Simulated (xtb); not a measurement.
# CH3NSeSi (SMILES N#C[SiH2][SeH]): GFN2-xTB

What is the vertical singlet–triplet gap of CH3NSeSi at GFN2-xTB? 

Program for the calculation: xtb 6.7.1.

18 further runs of the same task are left out: 18 set aside as unsound or not needed.

## (1) The structure to begin with

The species is CH3NSeSi (7 atoms), meant as a singlet with charge 0. SMILES: `N#C[SiH2][SeH]`. Geometry: a GFN2-xTB relaxation, a rough one for these elements and not checked as a minimum. This is one conformer, not always the lowest.

Bond lengths: N1–C2 1.145 Å, C2–Si3 1.869 Å, Si3–Se4 2.283 Å, Si3–H5 1.460 Å, Si3–H6 1.455 Å, Se4–H7 1.437 Å. Angles: N1–C2–Si3 179.5°, C2–Si3–Se4 109.0°, C2–Si3–H5 106.5°, C2–Si3–H6 108.4°, Se4–Si3–H5 110.6°, Se4–Si3–H6 105.9°, Si3–Se4–H7 96.1°, H5–Si3–H6 116.3°.

## (2) Energy and gradient at GFN2-xTB

The input, .CHRG:

```
0
```

The input, .UHF:

```
0
```

The input, mol.coord:

```
$coord
     -0.405025000291     -4.414362432603      2.159975857709  n
      0.111342663263     -2.421835206798      1.494414316615  c
      0.927231917570      0.832840097645      0.393081931183  si
     -2.441110413269      2.476882928808     -1.744047137678  se
      3.104177515878      0.571188618429     -1.280950853578  h
      1.274639168321      2.434553063617      2.601396983160  h
     -2.571274748733      0.520732930902     -3.623871097411  h
$end
```

Launch:

```sh
$ xtb mol.coord --grad --gfn 2 -P 1 | tee xtb.out
```

What it wrote:

```text
* xtb version 6.7.1
[...]
          :  # basis functions                  31          :
[...]
          :  # electrons                        22          :
[...]
          :  Hamiltonian                  GFN2-xTB          :
[...]
          :  net charge                          0          :
          :  unpaired electrons                  0          :
[...]
   *** convergence criteria satisfied after 13 iterations ***
[...]
         ::                     SUMMARY                     ::
         :::::::::::::::::::::::::::::::::::::::::::::::::::::
         :: total energy             -11.461638515676 Eh    ::
         :: gradient norm              0.000624145003 Eh/a0 ::
         :: HOMO-LUMO gap              3.364341337786 eV    ::
         ::.................................................::
         :: SCC energy               -11.609904010906 Eh    ::
         :: -> isotropic ES            0.024329151939 Eh    ::
         :: -> anisotropic ES          0.000668149547 Eh    ::
         :: -> anisotropic XC          0.018854209429 Eh    ::
         :: -> dispersion             -0.004518454834 Eh    ::
         :: repulsion energy           0.148265495230 Eh    ::
         :: add. restraining           0.000000000000 Eh    ::
         :: total charge               0.000000000000 e     ::
         :::::::::::::::::::::::::::::::::::::::::::::::::::::
[...]
        11        2.0000           -0.3964806             -10.7888 (HOMO)
        12                         -0.2728434              -7.4244 (LUMO)
[...]
     #   Z          covCN         q      C6AA      α(0)
     1   7 n        0.911    -0.180    24.906     7.218
     2   6 c        1.789     0.010    30.949     8.992
     3  14 si       3.592     0.499    98.243    19.044
     4  34 se       1.798    -0.376   248.631    27.477
     5   1 h        0.919    -0.049     4.057     3.150
     6   1 h        0.920    -0.054     4.195     3.203
     7   1 h        0.925     0.150     1.393     1.846
[...]
molecular dipole:
                 x           y           z       tot (Debye)
 q only:        0.849       0.175      -0.144
   full:        0.949       0.623      -0.270       2.966
molecular quadrupole (traceless):
[...]
          | TOTAL ENERGY              -11.461638515676 Eh   |
          | GRADIENT NORM               0.000624145003 Eh/α |
          | HOMO-LUMO GAP               3.364341337786 eV   |
           -------------------------------------------------
[...]
```

Standard error:

```text
normal termination of xtb
```

Run time: 0.025 s. Hardware: 1 thread of AMD EPYC 9R45 (Zen 5), shared host.

## (3) The triplet, same level

The input, start.xyz:

```xyz
7
CH3NSeSi
N     -0.21433    -2.33598     1.14301
C      0.05892    -1.28158     0.79081
Si     0.49067     0.44072     0.20801
Se    -1.29178     1.31071    -0.92291
H      1.64266     0.30226    -0.67785
H      0.67451     1.28831     1.37660
H     -1.36066     0.27556    -1.91767
```

Launch:

```sh
$ xtb -u 2 --gfn 2 --grad -- start.xyz > out.txt
```

What it wrote:

```text
* xtb version 6.7.1
[...]
          :  # basis functions                  31          :
[...]
          :  # electrons                        22          :
[...]
          :  Hamiltonian                  GFN2-xTB          :
[...]
          :  net charge                          0          :
          :  unpaired electrons                  2          :
[...]
   *** convergence criteria satisfied after 20 iterations ***
[...]
         ::                     SUMMARY                     ::
         :::::::::::::::::::::::::::::::::::::::::::::::::::::
         :: total energy             -11.315587280304 Eh    ::
         :: gradient norm              0.118861560749 Eh/a0 ::
         :: HOMO-LUMO gap              0.165347078184 eV    ::
         ::.................................................::
         :: SCC energy               -11.463852775538 Eh    ::
         :: -> isotropic ES            0.017730525403 Eh    ::
         :: -> anisotropic ES          0.002232752409 Eh    ::
         :: -> anisotropic XC          0.009594577714 Eh    ::
         :: -> dispersion             -0.004577409665 Eh    ::
         :: repulsion energy           0.148265495234 Eh    ::
         :: add. restraining           0.000000000000 Eh    ::
         :: total charge              -0.000000000000 e     ::
         :::::::::::::::::::::::::::::::::::::::::::::::::::::
[...]
        12        0.9608           -0.2516371              -6.8474 (HOMO)
        13        0.0392           -0.2455607              -6.6820 (LUMO)
[...]
     #   Z          covCN         q      C6AA      α(0)
     1   7 N        0.911    -0.191    25.142     7.252
     2   6 C        1.789    -0.013    31.559     9.080
     3  14 Si       3.592     0.412   100.416    19.253
     4  34 Se       1.798    -0.228   243.411    27.187
     5   1 H        0.919    -0.051     4.110     3.171
     6   1 H        0.920    -0.061     4.370     3.269
     7   1 H        0.925     0.131     1.527     1.932
[...]
molecular dipole:
                 x           y           z       tot (Debye)
 q only:        0.442       0.544      -0.441
   full:        0.332       1.127      -0.681       3.451
molecular quadrupole (traceless):
[...]
          | TOTAL ENERGY              -11.315587280304 Eh   |
          | GRADIENT NORM               0.118861560749 Eh/α |
          | HOMO-LUMO GAP               0.165347078184 eV   |
           -------------------------------------------------
[...]
```

Standard error:

```text
normal termination of xtb
```

It took 0.025 s on 1 thread of AMD EPYC 9R45 (Zen 5), shared host.

## (4) Summary of results

At GFN2-xTB:

| quantity | value |
| --- | --- |
| singlet: total energy | -11.46164 Eh |
| singlet: dipole moment | 2.97 D |
| singlet: HOMO energy | -10.79 eV |
| singlet: LUMO energy | -7.42 eV |
| singlet: HOMO–LUMO gap | 3.36 eV |
| singlet: dispersion energy | -11.86 kJ/mol |
| singlet: largest force on an atom | 0.016 eV/Å |
| singlet: mean polarisability (D4 model) | 70.9 bohr³ |
| triplet: total energy | -11.31559 Eh |
| triplet: dipole moment | 3.45 D |
| triplet: HOMO energy (partly filled) | -6.85 eV |
| triplet: LUMO energy | -6.68 eV |
| triplet: dispersion energy | -12.02 kJ/mol |
| triplet: largest force on an atom | 4.090 eV/Å |
| triplet: mean polarisability (D4 model) | 71.1 bohr³ |
| vertical energy of the triplet above the singlet | 3.974 eV |

**Reading.** The method runs without spin polarisation, so open shells lack the exchange term that lowers high spin: such gaps come out too high and can have the wrong sign. At this shape the triplet lies 3.97 eV (92 kcal/mol) above the singlet. Mulliken charges (triplet) run from -0.23 on Se4 to +0.41 on Si3.
